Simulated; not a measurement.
# C3H7ClSi, SMILES C=C(C)[SiH2]Cl: vertical energies of changing the electron count

Program: an electronic-structure code through its Python package.

The cells in order, each with its output:

```python
import dft as az
```

```python
BASIS_SET = 'def2-SVP'
FUNCTIONAL = 'PBE0'
VDW = 'd3bj'
```

```python
def energy(molecule, charge=0, unpaired=0):
    calc = (
        molecule.calculation()
        .basis(gaussian=BASIS_SET)
        .functional(FUNCTIONAL, dispersion=VDW)
        .scf(lower_state_search='light')
    )
    if charge:
        calc = calc.charge(charge)
    if unpaired:
        calc = calc.spin('collinear', total=unpaired)
    report = calc.run(threads=1, pin='off').report
    if report['published_state_doubts']:
        print('  doubts:', report['published_state_doubts'])
    return report['free_energy_ev']
```

```python
geometry_ang = [
    ('C', [-0.8111, 1.4071, 0.2459]),
    ('C', [-0.2403, 0.2112, 0.0111]),
    ('C', [-1.0185, -1.0717, 0.1309]),
    ('Si', [1.5465, 0.0209, -0.4773]),
    ('Cl', [2.4903, -0.2259, 1.3213]),
    ('H', [-1.8564, 1.4875, 0.5337]),
    ('H', [-0.2623, 2.3429, 0.1692]),
    ('H', [-2.0597, -0.8872, 0.4193]),
    ('H', [-1.0387, -1.6097, -0.8235]),
    ('H', [-0.5839, -1.7269, 0.8941]),
    ('H', [1.7609, -1.1968, -1.2987]),
    ('H', [2.0732, 1.2486, -1.1261]),
]
molecule = az.Crystal.molecule()
for symbol, xyz in geometry_ang:
    molecule = molecule.atom(symbol, xyz)
```

```python
# total-energy differences at one geometry
parent = energy(molecule, 0, 0)
cation = energy(molecule, 1, 1)
print(f'E(N)   = {parent:.5f} eV')
print(f'E(N-1) = {cation:.5f} eV  (1 unpaired)')
print(f'vertical ionisation energy {cation - parent:.3f} eV')
```

    E(N)   = -23606.29844 eV
    E(N-1) = -23596.65670 eV  (1 unpaired)
    vertical ionisation energy 9.642 eV

At this unrelaxed geometry removing an electron costs 9.64 eV.

What to keep in mind:
- The settings weren't tested for convergence.
- The geometry is a force-field or estimated start, not a minimum of this method, and the basis set is short of its limit. All parts are taken at fixed geometry, without zero-point energy. At an unrelaxed start these energies can be a whole eV from those at the minimum, and a small affinity can change sign.
- The whole script took 20 s on 1 thread of Arm Neoverse V1, on a shared host, peak memory 0.4 GiB.

(Lines on the test bed's own set-up are left out of the output.)
